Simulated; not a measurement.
# C2H10O3Si2: molecular dynamics, part 2 of 2

Aim: follow the molecule's vibrations and see whether its bonds hold. The start is relaxed first. Runs: 250 steps of 0.5 fs under a Langevin thermostat at 300 K; 250 steps of 1 fs at constant energy (fourth-order Milne integrator), with velocities drawn for 100 K. SMILES of the start: CO[SiH](OC)O[SiH3].

RKS PBE-D4/STO-3G.

## (8) Run 2

250 steps of 1 fs at constant energy (fourth-order milne integrator), with velocities drawn for 100 K, starting from the last frame of an earlier run, with new velocities.

Contents of input.yaml:

```yaml
crystal:
  periodic: [false, false, false]
  atoms:
    - { symbol: Si, position_ang: [-0.088773, -0.248066, 0.29711] }
    - { symbol: H, position_ang: [0.393803, -0.308261, 1.691898] }
    - { symbol: O, position_ang: [1.257289, 0.155514, -0.753319] }
    - { symbol: C, position_ang: [1.802547, -1.12304, -1.333909] }
    - { symbol: H, position_ang: [1.165875, -1.717391, -2.031873] }
    - { symbol: H, position_ang: [2.715053, -0.869444, -1.874397] }
    - { symbol: H, position_ang: [2.077946, -1.792048, -0.493706] }
    - { symbol: O, position_ang: [-1.188697, 1.05421, 0.327427] }
    - { symbol: Si, position_ang: [-1.667601, 1.579952, -1.236986] }
    - { symbol: H, position_ang: [-2.002006, 0.42901, -1.941292] }
    - { symbol: H, position_ang: [-2.844038, 2.514292, -1.029004] }
    - { symbol: H, position_ang: [-0.654463, 2.388937, -1.963065] }
    - { symbol: O, position_ang: [-0.716883, -1.774044, -0.197578] }
    - { symbol: C, position_ang: [-1.954959, -2.08418, 0.547007] }
    - { symbol: H, position_ang: [-1.903574, -1.879663, 1.657959] }
    - { symbol: H, position_ang: [-2.857776, -1.557915, 0.12902] }
    - { symbol: H, position_ang: [-2.102154, -3.197241, 0.413807] }
basis:
  gaussian: { orbitals: STO-3G }
hamiltonian:
  xc: pbe
  dispersion: d4
md:
  timestep: 1.0
  n_steps: 250
  ensemble: nve_milne
  temperature: 100.0
  initial_velocities: maxwell_boltzmann
  seed: 243428
```

Launch:

```console
> dft run input.yaml --threads 1 --pin off --max-ram 2048MiB --backend cpu --events-out ev --progress --plain --runs-dir out
```

What it wrote (excerpt; [...] marks lines left out):

```text
Warning: RAYON_NUM_THREADS=1 ignored (pool sized by the plan → 1); use --threads N
[...]
Functional definition: PBE
[...]
767 factors; integrals over basis functions are off by at most 1.0e-5 eV
[...]
mean field -23822.75659787 eV, -875.4701573273 hartree, gradient 2.4e-5 eV, S^2 0.000000; 0 other end points of the search recorded, 0 dependent functions left out
[...]
reference -23822.75662823 eV, -875.4701584430 hartree; 37, 37 occupied and 16, 16 virtual orbitals, 767 factors
md step     0: t =     0.00 fs  T =   100.0 K  F+E_penalty+E_count = -23823.17204228 eV  E_kin = 0.193890 eV  conserved = -23822.97815228 eV  (25 SCF iters)
[...]
md step    17: t =    17.00 fs  T =   128.0 K  F+E_penalty+E_count = -23823.22642271 eV  E_kin = 0.248193 eV  conserved = -23822.97822959 eV  (26 SCF iters, 3 dispersion substeps)
[...]
md step    34: t =    34.00 fs  T =   160.8 K  F+E_penalty+E_count = -23823.29062171 eV  E_kin = 0.311804 eV  conserved = -23822.97881743 eV  (28 SCF iters, 3 dispersion substeps)
[...]
md step    51: t =    51.00 fs  T =   156.8 K  F+E_penalty+E_count = -23823.28263819 eV  E_kin = 0.304115 eV  conserved = -23822.97852333 eV  (28 SCF iters, 3 dispersion substeps)
[...]
md step    68: t =    68.00 fs  T =   193.9 K  F+E_penalty+E_count = -23823.35543307 eV  E_kin = 0.376023 eV  conserved = -23822.97941051 eV  (28 SCF iters, 3 dispersion substeps)
md step    69: t =    69.00 fs  T =   179.8 K  F+E_penalty+E_count = -23823.32686379 eV  E_kin = 0.348632 eV  conserved = -23822.97823226 eV  (28 SCF iters, 3 dispersion substeps)
md step    70: t =    70.00 fs  T =   156.5 K  F+E_penalty+E_count = -23823.28186046 eV  E_kin = 0.303359 eV  conserved = -23822.97850132 eV  (28 SCF iters, 3 dispersion substeps)
```

## (9) The output, continued: dynamics from the last frame of an earlier run

Output, continued (excerpt; [...] marks lines left out):

```text
md step    71: t =    71.00 fs  T =   142.7 K  F+E_penalty+E_count = -23823.25572241 eV  E_kin = 0.276739 eV  conserved = -23822.97898319 eV  (28 SCF iters, 3 dispersion substeps)
[...]
md step    94: t =    94.00 fs  T =   170.3 K  F+E_penalty+E_count = -23823.30936138 eV  E_kin = 0.330229 eV  conserved = -23822.97913274 eV  (28 SCF iters, 3 dispersion substeps)
[...]
md step   117: t =   117.00 fs  T =   110.9 K  F+E_penalty+E_count = -23823.19416675 eV  E_kin = 0.214999 eV  conserved = -23822.97916759 eV  (28 SCF iters, 3 dispersion substeps)
[...]
md step   140: t =   140.00 fs  T =   124.1 K  F+E_penalty+E_count = -23823.21966298 eV  E_kin = 0.240558 eV  conserved = -23822.97910501 eV  (28 SCF iters, 3 dispersion substeps)
[...]
md step   162: t =   162.00 fs  T =   132.6 K  F+E_penalty+E_count = -23823.23592409 eV  E_kin = 0.257082 eV  conserved = -23822.97884219 eV  (29 SCF iters, 3 dispersion substeps)
md step   163: t =   163.00 fs  T =   144.2 K  F+E_penalty+E_count = -23823.25855393 eV  E_kin = 0.279606 eV  conserved = -23822.97894842 eV  (29 SCF iters, 3 dispersion substeps)
```

## (10) The log goes on: dynamics from the last frame of an earlier run

Output, continued (excerpt; [...] marks lines left out):

```text
md step   164: t =   164.00 fs  T =   152.3 K  F+E_penalty+E_count = -23823.27388258 eV  E_kin = 0.295247 eV  conserved = -23822.97863541 eV  (28 SCF iters, 3 dispersion substeps)
[...]
md step   182: t =   182.00 fs  T =   115.7 K  F+E_penalty+E_count = -23823.20324764 eV  E_kin = 0.224327 eV  conserved = -23822.97892092 eV  (28 SCF iters, 3 dispersion substeps)
[...]
md step   200: t =   200.00 fs  T =   141.7 K  F+E_penalty+E_count = -23823.25391301 eV  E_kin = 0.274810 eV  conserved = -23822.97910304 eV  (28 SCF iters, 3 dispersion substeps)
[...]
md step   218: t =   218.00 fs  T =   136.8 K  F+E_penalty+E_count = -23823.24327394 eV  E_kin = 0.265296 eV  conserved = -23822.97797757 eV  (29 SCF iters, 3 dispersion substeps)
[...]
Atom 7 at    -1.185756     1.178785     0.287318 Å, force    -0.155253    -0.706437     0.192445 eV/Å
Atom 8 at    -1.504213     1.778416    -1.287759 Å, force     2.304056     0.051386    -0.482402 eV/Å
Atom 9 at    -1.434355     0.791024    -2.375496 Å, force    -0.165257     0.145366     0.167759 eV/Å
Atom 10 at    -2.711694     2.474550    -1.301379 Å, force    -1.682361     0.616348     0.073126 eV/Å
Atom 11 at    -0.455699     2.800900    -1.487091 Å, force    -0.286718    -0.251637    -0.310580 eV/Å
Atom 12 at    -1.012961    -1.718811    -0.274086 Å, force     0.353471     0.658621    -0.354122 eV/Å
Atom 13 at    -1.507784    -2.559375     0.808094 Å, force    -0.441505     0.767936     0.368703 eV/Å
Atom 14 at    -0.929352    -2.505269     1.763449 Å, force     0.209473    -0.122663    -0.028667 eV/Å
Atom 15 at    -2.568857    -2.305785     1.090758 Å, force     0.094593    -0.092627    -0.095704 eV/Å
Atom 16 at    -1.504441    -3.597855     0.436102 Å, force     0.020354    -0.500817    -0.003552 eV/Å
Dipole moment:    -0.016448    -0.199065     0.109048 e Å
```

Run time: 20 min. Hardware: 1 thread of Arm Neoverse V1, shared host; peak memory 0.11 GiB.

## (11) What the atoms did

One step in 18; energies are changes from step 0:

```
time (fs)  T (K)  potential energy change (meV/atom)  total energy change (meV/atom)
      0.0    100                                 0.0                            0.00
     18.0    110                                -1.2                           -0.06
     36.0    182                                -9.3                           -0.01
     54.0    184                                -9.6                           -0.02
     72.0    141                                -4.7                           -0.04
     90.0     97                                 0.2                           -0.06
    108.0    153                                -6.0                            0.00
    126.0    153                                -6.0                           -0.03
    144.0    138                                -4.4                           -0.03
    162.0    133                                -3.8                           -0.04
    180.0    119                                -2.1                            0.00
    198.0    158                                -6.7                           -0.05
    216.0    143                                -5.0                           -0.05
    234.0    135                                -4.0                           -0.01
    250.0    139                                -4.5                           -0.04
```

time (fs), T (K) and a bar:
```
      0.0        100 
     11.0        163 ######################
     22.0        171 #########################
     33.0        138 #############
     43.0        134 ############
     54.0        184 ##############################
     65.0        127 ##########
     76.0        143 ###############
     87.0        148 #################
     98.0        152 ###################
    109.0        148 #################
    120.0        132 ############
    130.0        127 ##########
    141.0        123 ########
    152.0        157 ####################
    163.0        144 ################
    174.0        154 ###################
    185.0        142 ###############
    196.0        183 #############################
    207.0        160 #####################
    217.0        143 ###############
    228.0        124 #########
    239.0        167 ########################
    250.0        139 ##############
```

Maxima of the velocity power spectrum (cm⁻¹, relative height; resolution about 270 cm⁻¹): 370 (34), 770 (57), 1130 (94), 1600 (35), 2570 (100), 3270 (19).

## (12) Frames from the trajectory

Extended XYZ, with forces in eV/Å:

```xyz
17
time_fs=42.0 T=155 dE=-0.1068
Si   -0.117   -0.271    0.371    1.101    1.102   -0.600
H     0.269   -0.328    1.781   -0.124   -0.113    0.148
O     1.202    0.111   -0.712   -0.044    0.280    0.700
C     1.760   -1.082   -1.333   -0.802    0.137   -1.180
H     0.955   -1.732   -1.731   -0.225   -0.404   -0.152
H     2.336   -0.747   -2.227    0.289    0.019    0.171
H     2.395   -1.741   -0.722    0.581   -0.091    0.678
O    -1.135    1.067    0.260   -0.017    0.283    0.736
Si   -1.643    1.616   -1.264    0.002   -0.595   -0.823
H    -2.115    0.493   -2.048   -0.001   -0.335   -0.301
H    -2.833    2.407   -1.078   -0.064    0.542    0.260
H    -0.648    2.299   -2.106   -0.092    0.095    0.378
O    -0.733   -1.729   -0.239    0.083   -0.618   -0.374
C    -1.867   -2.154    0.560   -0.540   -0.666    0.017
H    -1.744   -1.962    1.657   -0.085   -0.186    0.048
H    -2.808   -1.627    0.236   -0.015   -0.257    0.136
H    -2.003   -3.273    0.404   -0.046    0.806    0.157
17
time_fs=83.0 T=156 dE=-0.1101
Si   -0.135   -0.255    0.352    0.707    0.922   -0.296
H     0.295   -0.338    1.742   -0.137   -0.099    0.287
O     1.240    0.136   -0.677   -0.708   -0.364   -0.059
C     1.747   -1.066   -1.365    0.094   -0.073   -0.325
H     1.059   -1.929   -1.475   -0.628    0.019    0.146
H     2.071   -0.822   -2.412    0.054    0.269    0.372
H     2.616   -1.479   -0.819    0.604   -0.051    0.104
O    -1.177    1.099    0.300    0.092    0.106    0.103
Si   -1.602    1.614   -1.293    0.737   -2.696   -0.530
H    -2.028    0.382   -2.061    0.126    1.017    0.351
H    -2.656    2.526   -1.201   -1.234    1.036    0.242
H    -0.527    2.214   -2.045    0.380    0.277   -0.133
O    -0.811   -1.707   -0.255   -0.110   -0.311   -0.247
C    -1.849   -2.262    0.622    0.224   -0.395   -0.708
H    -1.478   -2.524    1.639    0.042   -0.079    0.237
H    -2.738   -1.597    0.743   -0.144    0.005   -0.014
H    -2.170   -3.213    0.104   -0.098    0.415    0.469
17
time_fs=125.0 T=152 dE=-0.1020
Si   -0.149   -0.274    0.377    0.130    0.991   -0.725
H     0.227   -0.444    1.772   -0.081   -0.077    0.305
O     1.157    0.158   -0.674    0.628   -0.948   -0.445
C     1.721   -1.073   -1.321   -0.734    0.446   -0.743
H     1.047   -1.960   -1.282   -0.357    0.055    0.092
H     1.881   -0.868   -2.425    0.132    0.065    0.733
H     2.672   -1.421   -0.877    0.573    0.289    0.233
O    -1.193    1.075    0.299   -0.137    0.252   -0.005
Si   -1.557    1.611   -1.321   -0.651   -1.256    0.290
H    -1.986    0.398   -2.129    0.183    1.160    0.400
H    -2.595    2.658   -1.234    0.159   -0.549    0.083
H    -0.427    2.240   -1.940    0.570    0.221   -0.418
O    -0.874   -1.657   -0.354   -0.086   -0.281   -0.001
C    -1.724   -2.272    0.672   -0.043    0.106   -0.061
H    -1.126   -2.769    1.466    0.101   -0.314    0.249
H    -2.381   -1.534    1.194   -0.286   -0.120   -0.055
H    -2.356   -3.038    0.172   -0.099   -0.039    0.066
17
time_fs=167.0 T=147 dE=-0.0922
Si   -0.175   -0.234    0.350    0.469   -0.037   -0.368
H     0.238   -0.394    1.744   -0.050   -0.028    0.133
O     1.160    0.128   -0.744   -1.032    0.732    0.745
C     1.734   -1.068   -1.296   -0.116   -1.507   -1.128
H     1.019   -1.946   -1.377    0.073    0.495   -0.091
H     2.106   -0.857   -2.350   -0.102   -0.053    0.734
H     2.579   -1.474   -0.698    0.509    0.139    0.149
O    -1.201    1.122    0.306   -0.163    0.032    0.000
Si   -1.523    1.637   -1.312   -0.353    1.226   -0.572
H    -1.829    0.580   -2.246   -0.066   -0.533   -0.141
H    -2.762    2.529   -1.357    1.377   -0.655    0.371
H    -0.302    2.296   -1.864   -0.754    0.025    0.262
O    -0.957   -1.643   -0.303    0.256    0.124   -0.240
C    -1.676   -2.430    0.703    0.298    1.028    0.346
H    -1.016   -2.880    1.479    0.169   -0.220    0.076
H    -2.448   -1.838    1.262   -0.102   -0.124   -0.122
H    -2.176   -3.228    0.144   -0.415   -0.643   -0.155
17
time_fs=208.0 T=161 dE=-0.1181
Si   -0.212   -0.257    0.349    0.090    0.114   -0.101
H     0.155   -0.431    1.761    0.019   -0.048   -0.045
O     1.024    0.117   -0.790    0.642   -0.900   -0.568
C     1.726   -1.125   -1.239   -0.270    0.050    0.004
H     1.061   -1.953   -1.668    0.287    0.900    0.231
H     2.451   -0.797   -2.038   -0.244   -0.310    0.435
H     2.283   -1.611   -0.389    0.163    0.180   -0.310
O    -1.113    1.155    0.253   -0.742    0.011    0.615
Si   -1.517    1.700   -1.314    1.312    2.168    0.241
H    -1.625    0.702   -2.325   -0.142   -0.699   -0.652
H    -2.766    2.479   -1.230    0.244   -0.337    0.052
H    -0.401    2.678   -1.671   -1.103   -0.814   -0.013
O    -0.964   -1.656   -0.322   -0.383   -0.453    0.299
C    -1.567   -2.489    0.742    0.163    1.164    0.139
H    -0.905   -2.609    1.629    0.159   -0.229    0.117
H    -2.528   -2.067    1.144    0.005   -0.108   -0.220
H    -1.769   -3.475    0.311   -0.200   -0.689   -0.224
17
time_fs=250.0 T=139 dE=-0.0769
Si   -0.237   -0.236    0.260   -0.053   -0.701    0.567
H     0.203   -0.435    1.659    0.015    0.046   -0.224
O     1.024    0.064   -0.898   -0.007    0.238    0.440
C     1.805   -1.153   -1.160   -1.637   -1.044   -0.660
H     1.159   -1.884   -1.779    0.915    0.569    0.439
H     2.671   -0.837   -1.775    0.320   -0.154    0.024
H     2.132   -1.754   -0.263    0.196    0.480   -0.114
O    -1.186    1.179    0.287   -0.155   -0.706    0.192
Si   -1.504    1.778   -1.288    2.304    0.051   -0.482
H    -1.434    0.791   -2.376   -0.165    0.145    0.168
H    -2.712    2.474   -1.301   -1.682    0.616    0.073
H    -0.456    2.801   -1.487   -0.287   -0.252   -0.311
O    -1.013   -1.719   -0.274    0.353    0.659   -0.354
C    -1.508   -2.559    0.808   -0.442    0.768    0.369
H    -0.929   -2.505    1.763    0.209   -0.123   -0.029
H    -2.569   -2.306    1.091    0.095   -0.093   -0.096
H    -1.504   -3.598    0.436    0.020   -0.501   -0.004
```

Reading of run 2. The temperature starts at 100 K and averages 142 K in the second half, where it ranges from 102 to 183 K; the start was no minimum (force components up to 2.6 eV/Å), and the potential energy that it sheds (5 meV/atom) turns into motion, which in so few atoms is no thermal temperature. The total energy strays from its start by at most 0.11 meV/atom, 0.7 % of the mean kinetic energy, so a step of 1 fs is short enough over this time. The bonding pattern survives the run.

## (13) Results

This closing draws on all 2 parts.

```
                                 quantity                                    value
                  relaxation of the start                 22 moves, 0.734 eV lower
                            run 1: length                      250 steps of 0.5 fs
  run 1: temperature, first and last step                            282 and 232 K
          run 1: temperature, second half            mean 202 K, from 133 to 255 K
     run 1: potential energy, second half  +20 meV/atom from this run's first step
            run 1: bonds formed or broken                                        0
                            run 2: length                        250 steps of 1 fs
  run 2: temperature, first and last step                            100 and 139 K
          run 2: temperature, second half            mean 142 K, from 102 to 183 K
     run 2: potential energy, second half   -5 meV/atom from this run's first step
run 2: largest change of the total energy                            0.11 meV/atom
            run 2: bonds formed or broken                                        0
```

**Reading.** Mean temperatures of the second halves: 202 K, 142 K. No bond formed or broke in any run. 250 fs on 17 atoms is far too short and small for converged averages. The nuclei move classically, without zero-point motion, which matters most for hydrogen. The basis is very small, so the numbers are rough.
